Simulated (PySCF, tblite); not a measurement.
# H13NSeSi5: geometry, infrared bands and NMR shifts

Wanted: the infrared bands and NMR shifts of H13NSeSi5 (`[SiH3]N[Si]([SiH3])([SiH3])[Se][SiH3]`), by calculation.

Programs: tblite 0.8.0 and PySCF 2.14.0, with density-fitted response routines of our own. Each step states its level of theory. These are calculated values for one molecule in the gas phase, unless marked as measured. Atoms are numbered from 0 throughout.

**1. The molecule as given**

20 atoms, charge 0, multiplicity 1; geometry from: force field or distance geometry start.

Bonds of the start (Å): Si0–N1 1.76, N1–Si2 1.78, Si2–Si3 2.22, Si2–Si4 2.25, Si2–Se5 2.28, Se5–Si6 2.30, Si0–H7 1.48, Si0–H8 1.47, Si0–H9 1.47, N1–H10 1.05, Si3–H11 1.47, Si3–H12 1.50, Si3–H13 1.45, Si4–H14 1.47, Si4–H15 1.48, Si4–H16 1.46, Si6–H17 1.47, Si6–H18 1.47, Si6–H19 1.47.

**2. Optimising the geometry with GFN2-xTB**

What the job is given:

```
{"job": {"kind": "relax", "xc": "GFN2-xTB", "basis": "xTB"}, "charge": 0, "multiplicity": 1}
Si    -1.447500     1.640700    -1.265200
N      0.058900     1.027600    -0.604700
Si    -0.074600    -0.487800     0.318800
Si    -1.426700    -1.982400    -0.613100
Si    -0.811100    -0.173800     2.421000
Se     2.016000    -1.394200     0.377500
Si     3.498400     0.142300    -0.471100
H     -1.063100     2.624900    -2.304800
H     -2.264400     2.377900    -0.294500
H     -2.268600     0.633100    -1.946400
H      0.518300     1.768100    -0.020500
H     -2.818100    -1.532300    -0.752700
H     -1.500100    -3.119400     0.365100
H     -0.936000    -2.529500    -1.867700
H     -1.098400     1.249700     2.640900
H      0.179800    -0.717800     3.370800
H     -2.051900    -0.929300     2.588900
H      3.506100     0.116300    -1.936100
H      4.828200    -0.211800     0.037700
H      3.149700     1.508400    -0.047000
```

Launch:

```
OMP_NUM_THREADS=1 python probes_run.py task.json out
```

One launch serves the whole session: the jobs run in the order shown.

Output:

```text
step      E/eV     max force
  0    -583.25330    1.909
  1    -583.40270    0.859
  2    -583.48932    0.707
  3    -583.53525    0.642
  4    -583.59991    0.570
  5    -583.63725    0.377
  6    -583.66652    0.459
  7    -583.68772    0.395
  8    -583.70659    0.289
  9    -583.72615    0.348
 10    -583.74458    0.349
 11    -583.76183    0.278
 12    -583.77922    0.275
 13    -583.79268    0.256
 14    -583.80191    0.257
 15    -583.80959    0.192
 16    -583.81559    0.240
 17    -583.82075    0.202
 18    -583.82501    0.152
 19    -583.82832    0.165
 20    -583.83178    0.175
 21    -583.83638    0.237
 22    -583.84209    0.227
 23    -583.84794    0.173
 24    -583.85222    0.179
 25    -583.85533    0.217
 26    -583.85859    0.145
 27    -583.86421    0.183
 28    -583.86749    0.168
 29    -583.87227    0.157
 30    -583.87587    0.109
 31    -583.87825    0.096
 32    -583.87946    0.093
 33    -583.88031    0.076
 34    -583.88107    0.062
 35    -583.88197    0.068
 36    -583.88295    0.055
 37    -583.88384    0.085
 38    -583.88465    0.094
 39    -583.88560    0.093
 40    -583.88696    0.100
 41    -583.88874    0.097
 42    -583.89059    0.127
 43    -583.89217    0.117
 44    -583.89349    0.101
 45    -583.89475    0.079
 46    -583.89596    0.070
 47    -583.89690    0.089
 48    -583.89758    0.067
 49    -583.89824    0.097
 50    -583.89900    0.063
 51    -583.89967    0.052
 52    -583.90004    0.043
 53    -583.90027    0.043
 54    -583.90054    0.037
 55    -583.90092    0.045
 56    -583.90139    0.053
 57    -583.90187    0.060
 58    -583.90233    0.066
 59    -583.90274    0.050
 60    -583.90302    0.034
 61    -583.90319    0.036
 62    -583.90332    0.031
 63    -583.90351    0.037
 64    -583.90382    0.054
 65    -583.90429    0.063
 66    -583.90479    0.048
 67    -583.90521    0.047
 68    -583.90554    0.044
 69    -583.90586    0.043
 70    -583.90625    0.051
 71    -583.90671    0.071
 72    -583.90723    0.085
 73    -583.90788    0.083
 74    -583.90859    0.065
 75    -583.90913    0.049
 76    -583.90941    0.030
 77    -583.90957    0.034
 78    -583.90976    0.040
 79    -583.91005    0.050
 80    -583.91042    0.053
 81    -583.91071    0.037
 82    -583.91087    0.019
 83    -583.91096    0.022
 84    -583.91106    0.025
 85    -583.91123    0.030
 86    -583.91148    0.032
 87    -583.91175    0.033
 88    -583.91195    0.027
 89    -583.91207    0.025
 90    -583.91215    0.024
 91    -583.91224    0.021
 92    -583.91247    0.031
 93    -583.91274    0.035
 94    -583.91314    0.045
 95    -583.91348    0.040
 96    -583.91368    0.024
 97    -583.91379    0.021
 98    -583.91394    0.038
 99    -583.91422    0.057
100    -583.91464    0.061
101    -583.91505    0.041
102    -583.91527    0.022
103    -583.91538    0.022
104    -583.91547    0.036
105    -583.91561    0.040
106    -583.91589    0.029
107    -583.91609    0.021
108    -583.91617    0.017
109    -583.91621    0.016
110    -583.91626    0.015
111    -583.91632    0.016
112    -583.91639    0.019
113    -583.91648    0.021
114    -583.91660    0.023
115    -583.91675    0.022
116    -583.91689    0.024
117    -583.91700    0.019
118    -583.91708    0.014
119    -583.91712    0.013
120    -583.91717    0.012
121    -583.91724    0.018
122    -583.91736    0.023
123    -583.91748    0.025
124    -583.91758    0.019
125    -583.91762    0.016
126    -583.91766    0.015
127    -583.91772    0.013
128    -583.91782    0.021
129    -583.91801    0.033
130    -583.91825    0.047
131    -583.91852    0.054
132    -583.91879    0.049
133    -583.91904    0.037
134    -583.91927    0.034
135    -583.91946    0.037
136    -583.91965    0.038
137    -583.91984    0.036
138    -583.92005    0.036
139    -583.92028    0.052
140    -583.92057    0.061
141    -583.92092    0.050
142    -583.92134    0.039
143    -583.92161    0.048
144    -583.92200    0.063
145    -583.92242    0.068
146    -583.92294    0.059
147    -583.92333    0.073
148    -583.92335    0.064
149    -583.92402    0.050
150    -583.92433    0.045
151    -583.92556    0.053
152    -583.92640    0.063
153    -583.92723    0.061
154    -583.92780    0.036
155    -583.92815    0.034
156    -583.92842    0.035
157    -583.92873    0.047
158    -583.92905    0.045
159    -583.92936    0.041
160    -583.92961    0.033
161    -583.92986    0.028
162    -583.93001    0.028
163    -583.93023    0.033
164    -583.93048    0.036
165    -583.93079    0.069
166    -583.93119    0.060
167    -583.93173    0.054
168    -583.93221    0.043
169    -583.93267    0.051
170    -583.93334    0.059
171    -583.93391    0.070
172    -583.93480    0.080
173    -583.93567    0.082
174    -583.93685    0.071
175    -583.93771    0.085
176    -583.93909    0.113
177    -583.94098    0.107
178    -583.94211    0.103
179    -583.94370    0.084
180    -583.94492    0.084
181    -583.94644    0.081
182    -583.94762    0.105
183    -583.94903    0.121
184    -583.95069    0.096
185    -583.95187    0.103
186    -583.95345    0.099
187    -583.95444    0.073
188    -583.95524    0.051
189    -583.95574    0.044
190    -583.95627    0.037
191    -583.95666    0.039
192    -583.95701    0.042
193    -583.95729    0.039
194    -583.95752    0.031
195    -583.95771    0.034
196    -583.95786    0.028
197    -583.95804    0.025
198    -583.95817    0.025
199    -583.95827    0.021
200    -583.95835    0.021
201    -583.95844    0.021
202    -583.95852    0.020
203    -583.95861    0.024
204    -583.95871    0.023
205    -583.95884    0.024
206    -583.95900    0.029
207    -583.95917    0.032
208    -583.95931    0.025
209    -583.95943    0.022
210    -583.95955    0.029
211    -583.95967    0.033
212    -583.95978    0.031
213    -583.95991    0.025
214    -583.96008    0.026
215    -583.96023    0.026
216    -583.96038    0.021
217    -583.96046    0.019
218    -583.96051    0.020
219    -583.96057    0.019
220    -583.96066    0.020
221    -583.96074    0.019
222    -583.96081    0.016
223    -583.96087    0.016
224    -583.96093    0.018
225    -583.96099    0.014
226    -583.96104    0.013
227    -583.96108    0.017
228    -583.96113    0.022
229    -583.96121    0.022
230    -583.96132    0.020
231    -583.96141    0.021
232    -583.96150    0.017
233    -583.96158    0.019
234    -583.96168    0.019
235    -583.96177    0.019
236    -583.96185    0.019
237    -583.96193    0.019
238    -583.96201    0.021
239    -583.96210    0.023
240    -583.96221    0.020
241    -583.96232    0.023
242    -583.96247    0.024
243    -583.96260    0.024
244    -583.96273    0.028
245    -583.96287    0.029
246    -583.96304    0.034
247    -583.96326    0.040
248    -583.96349    0.032
249    -583.96365    0.037
250    -583.96377    0.034
251    -583.96390    0.029
252    -583.96407    0.022
253    -583.96415    0.018
254    -583.96424    0.019
255    -583.96430    0.013
256    -583.96434    0.009
```

Relaxation path: (not every step is listed)

```
step  energy from step 0 (eV)  largest force (eV/Å)
   0                   0.0000                1.9091
   1                  -0.1494                0.8588
   2                  -0.2360                0.7070
   3                  -0.2820                0.6421
   4                  -0.3466                0.5699
   5                  -0.3840                0.3773
   6                  -0.4132                0.4592
   7                  -0.4344                0.3952
   8                  -0.4533                0.2886
  32                  -0.6262                0.0929
  56                  -0.6481                0.0535
  80                  -0.6571                0.0526
 104                  -0.6622                0.0364
 128                  -0.6645                0.0206
 152                  -0.6731                0.0627
 176                  -0.6858                0.1132
 200                  -0.7051                0.0205
 224                  -0.7076                0.0180
 248                  -0.7102                0.0324
 251                  -0.7106                0.0287
 252                  -0.7108                0.0219
 253                  -0.7109                0.0176
 254                  -0.7109                0.0189
 255                  -0.7110                0.0128
 256                  -0.7110                0.0090
```

Distances of close pairs at the start and the end, largest changes first:

```
   bond  before (Å)  after (Å)  change (Å)
Si2–Si3       2.220      2.344      +0.124
Si2–Se5       2.279      2.401      +0.122
Si2–Si4       2.250      2.351      +0.101
Se5–Si6       2.297      2.253      -0.045
 N1–H10       1.049      1.009      -0.040
Si3–H12       1.502      1.465      -0.037
 N1–Si2       1.780      1.745      -0.034
 Si0–N1       1.755      1.732      -0.024
```

The next job starts from the end point, and lists it.

**3. Infrared spectrum with GFN2-xTB**

What the job is given:

```
{"job": {"kind": "ir", "xc": "GFN2-xTB", "basis": "xTB"}, "charge": 0, "multiplicity": 1}
Si    -1.441845     1.918713    -1.129026
N     -0.163835     1.148788    -0.250279
Si    -0.156351    -0.344705     0.652754
Si    -0.725038    -2.059722    -0.841066
Si    -1.199732    -0.062714     2.740310
Se     2.171845    -0.567335     1.197808
Si     3.170161    -0.216912    -0.790949
H     -0.924312     2.301238    -2.444688
H     -1.913023     3.101324    -0.403270
H     -2.486727     0.901195    -1.217773
H      0.640676     1.738153    -0.098697
H     -2.176606    -2.258951    -0.775120
H     -0.093327    -3.335243    -0.494090
H     -0.395015    -1.786647    -2.244986
H     -1.066556     1.285175     3.306032
H     -0.717917    -1.011729     3.744882
H     -2.636865    -0.303971     2.556264
H      2.500891    -1.040820    -1.792463
H      4.557970    -0.593560    -0.584876
H      3.050457     1.198402    -1.133803
```

Output:

```text
mode    cm-1     km/mol
  1     -14.1      1.45
  2       5.4      0.20
  3      25.6      0.02
  4      35.3      0.47
  5      40.1      0.79
  6      59.2      0.27
  7      64.6      0.20
  8      80.9      2.01
  9      86.4      0.61
 10      94.2      1.41
 11     116.3      7.00
 12     160.3     12.77
 13     180.8     10.01
 14     272.6     59.02
 15     358.5     50.73
 16     362.0     14.32
 17     383.4     26.68
 18     407.8     17.35
 19     419.2      1.28
 20     433.0     22.10
 21     461.6      0.04
 22     493.3     14.58
 23     526.1     36.57
 24     536.4     34.44
 25     565.3     30.45
 26     565.9     39.73
 27     706.4    120.04
 28     732.3    545.75
 29     749.6    722.23
 30     759.6    263.01
 31     767.7    338.41
 32     772.3    236.12
 33     784.1    114.34
 34     785.6     64.65
 35     787.9    318.50
 36     795.2    328.40
 37     798.7     35.14
 38     810.9     97.90
 39     820.6    639.26
 40     959.5    313.10
 41    1183.1    275.36
 42    2207.5    113.33
 43    2214.8    142.16
 44    2216.2     77.72
 45    2227.5    384.72
 46    2230.7    436.90
 47    2243.8    264.98
 48    2246.0    135.42
 49    2258.2    199.74
 50    2268.2    282.98
 51    2273.8    405.10
 52    2284.6    231.26
 53    2349.7    254.87
 54    3448.9      0.65
```

The strongest bands and the atoms that carry them (share of the mass-weighted mode):

```
cm⁻¹  km/mol                                   atoms
 732   545.8  H12 15 %, H13 14 %, H15 13 %, H11 13 %
 750   722.2                      H17 29 %, H18 29 %
 768   338.4            H18 32 %, H17 19 %, H19 16 %
 795   328.4            H11 43 %, H12 24 %, H13 10 %
 821   639.3     H7 21 %, H8 20 %, H9 13 %, Si0 10 %
2228   384.7                                H11 84 %
2231   436.9                        H8 59 %, H7 25 %
2274   405.1                                 H9 85 %
```

**4. Nuclear shieldings: PBE0/pcSseg-1**

Same as in step 3 but for these lines:

```diff
@@ -1,2 +1,2 @@
-{"job": {"kind": "ir", "xc": "GFN2-xTB", "basis": "xTB"}, "charge": 0, "multiplicity": 1}
+{"job": {"kind": "nmr", "xc": "PBE0", "basis": "pcSseg-1"}, "charge": 0, "multiplicity": 1}
 Si    -1.441845     1.918713    -1.129026
```

With the program's defaults for keys left out, this is: GIAO PBE0/pcSseg-1 NMR shielding, non-relativistic, gas phase.

Output:

```text
coarse grid: 76648 points
cycle   1  E = -3910.3170323993  dE = -9.376e-01  |g| = 7.819e-01  |ddm| = 4.166e+00
cycle   2  E = -3910.2771150147  dE =  3.992e-02  |g| = 7.057e-01  |ddm| = 1.137e+00
cycle   3  E = -3910.3623695861  dE = -8.525e-02  |g| = 2.570e-01  |ddm| = 9.220e-01
cycle   4  E = -3910.3760183446  dE = -1.365e-02  |g| = 3.448e-02  |ddm| = 2.618e-01
cycle   5  E = -3910.3762348172  dE = -2.165e-04  |g| = 1.659e-02  |ddm| = 6.751e-02
cycle   6  E = -3910.3763177464  dE = -8.293e-05  |g| = 2.787e-03  |ddm| = 2.641e-02
cycle   7  E = -3910.3763190741  dE = -1.328e-06  |g| = 6.596e-04  |ddm| = 3.854e-03
final grid: 153536 points
cycle   8  E = -3910.3764074357  dE = -9.830e-08  |g| = 7.053e-04  |ddm| = 3.248e-03
cycle   9  E = -3910.3764073874  dE =  4.833e-08  |g| = 8.288e-04  |ddm| = 2.141e-03
cycle  10  E = -3910.3764075817  dE = -1.943e-07  |g| = 7.448e-05  |ddm| = 1.158e-03
cycle  11  E = -3910.3764075835  dE = -1.816e-09  |g| = 1.567e-05  |ddm| = 1.297e-04
cycle  12  E = -3910.3764075836  dE = -6.185e-11  |g| = 6.016e-06  |ddm| = 2.796e-05
converged SCF energy = -3910.3764075836

GIAO shielding tensors (ppm)
atom      isotropic    diamagn.    paramagn.     s11        s22        s33       span
  0 Si     405.474     880.920    -475.446    360.610    393.167    462.644    102.033
  1 N      252.009     328.519     -76.510    216.364    238.556    301.108     84.744
  2 Si     333.222     880.797    -547.575    311.748    319.030    368.888     57.141
  3 Si     455.019     881.483    -426.464    418.780    465.271    481.008     62.228
  4 Si     454.937     880.425    -425.488    426.856    455.986    481.971     55.115
  5 Se    2210.116    3005.447    -795.331   1819.323   2237.564   2573.461    754.139
  6 Si     416.267     880.788    -464.522    387.539    406.132    455.128     67.589
  7 H       26.957      29.708      -2.751     22.631     25.273     32.967     10.335
  8 H       26.901      29.283      -2.382     22.719     24.967     33.017     10.298
  9 H       27.233      30.913      -3.679     23.628     26.960     31.112      7.484
 10 H       32.222      36.065      -3.843     21.695     33.189     41.782     20.088
 11 H       27.846      30.074      -2.228     24.280     25.946     33.312      9.032
 12 H       28.043      29.780      -1.737     24.156     26.667     33.306      9.150
 13 H       27.663      30.553      -2.889     24.609     26.068     32.313      7.704
 14 H       27.962      29.332      -1.370     24.767     26.061     33.058      8.291
 15 H       28.200      29.214      -1.014     24.200     26.661     33.739      9.539
 16 H       27.984      29.346      -1.362     24.363     26.179     33.410      9.047
 17 H       26.873      30.420      -3.547     22.121     25.910     32.588     10.467
 18 H       27.104      29.000      -1.897     22.717     24.380     34.214     11.497
 19 H       27.037      30.403      -3.366     22.317     25.467     33.327     11.010
```

It took 2.1 min on 1 thread of Arm Neoverse N1, shared host; peak memory 1.2 GiB.

Shifts follow as δ = σ(reference) − σ, with reference shieldings (ppm) from runs at the same level and on the same kind of geometry: 1H TMS 31.72, 29Si TMS 349.2, 15N NH3 267.7, 77Se Me2Se 1758. The references are single molecules in the gas phase, so shifts against H2O, NH3, PH3, H3PO4 or CFCl3 are not on the usual liquid scales and can be off by tens of ppm. Atoms listed in one row are averaged.

```
                       atoms                            environment  σ (ppm)  δ (ppm)
               H17, H18, H19     hydrogen on a silicon bonded to Se    27.00     4.71
                  H7, H8, H9      hydrogen on a silicon bonded to N    27.03     4.69
H11, H12, H13, H14, H15, H16     hydrogen on a silicon bonded to Si    27.95     3.77
                         H10  hydrogen on a nitrogen bonded to 2 Si    32.22    -0.51
                         Si2          silicon bonded to N, Se, 2 Si    333.2     15.9
                         Si0               silicon bonded to N, 3 H    405.5    -56.3
                         Si6              silicon bonded to Se, 3 H    416.3    -67.1
                    Si3, Si4              silicon bonded to Si, 3 H    455.0   -105.8
                          N1             nitrogen bonded to 2 Si, H    252.0     15.7
                         Se5                selenium bonded to 2 Si     2210     -452
```

Charges from the same density, by scheme (e):

```
   atoms  Mulliken    IAO  Hirshfeld  ESP fit
     Si0      0.64   0.75       0.35     0.54
      N1     -0.85  -0.94      -0.33    -0.62
     Si2      0.39   0.51       0.23     0.18
Si3, Si4      0.25   0.28       0.21     0.27
     Se5     -0.61  -0.37      -0.16    -0.32
     Si6      0.51   0.49       0.27     0.25
```

Mayer bond orders: Si0–N1 0.95, N1–Si2 0.88, Si2–Si3 0.87, Si2–Si4 0.86, Si2–Se5 0.90, Se5–Si6 0.94.

**5. Results**

```
                                                                quantity                           value
                               strongest single infrared mode (GFN2-xTB)            750 cm⁻¹, 722 km/mol
                                            zero-point energy (GFN2-xTB)                   70.6 kcal/mol
  1H shifts against TMS (PBE0/pcSseg-1, means over atoms taken as alike)     4.71, 4.69, 3.77, -0.51 ppm
29Si shifts against TMS (PBE0/pcSseg-1, means over atoms taken as alike)  15.9, -56.3, -67.1, -105.8 ppm
                                  15N shifts against NH3 (PBE0/pcSseg-1)                        15.7 ppm
                               77Se shifts against Me2Se (PBE0/pcSseg-1)                        -452 ppm
```

In words: The optimisation took 256 steps and gained 0.711 eV; among the close pairs (by a distance rule), Si2–Si3 changed most, from 2.220 to 2.344 Å. The lowest mode is slightly imaginary (14i cm⁻¹), a soft motion within the noise of the Hessian, so the minimum is not strictly shown. The strongest single mode, at 750 cm⁻¹, is spread over many atoms; the largest shares are those of H17, H18. Unscaled tight-binding wavenumbers are off by several per cent, some by more. Its intensities can rank the bands wrongly. At PBE0/pcSseg-1: The largest span, 754 ppm, is at Se5, where the paramagnetic term is -795 ppm. Spin-orbit coupling is left out, which matters for shieldings and couplings at and beside the heavy atoms.
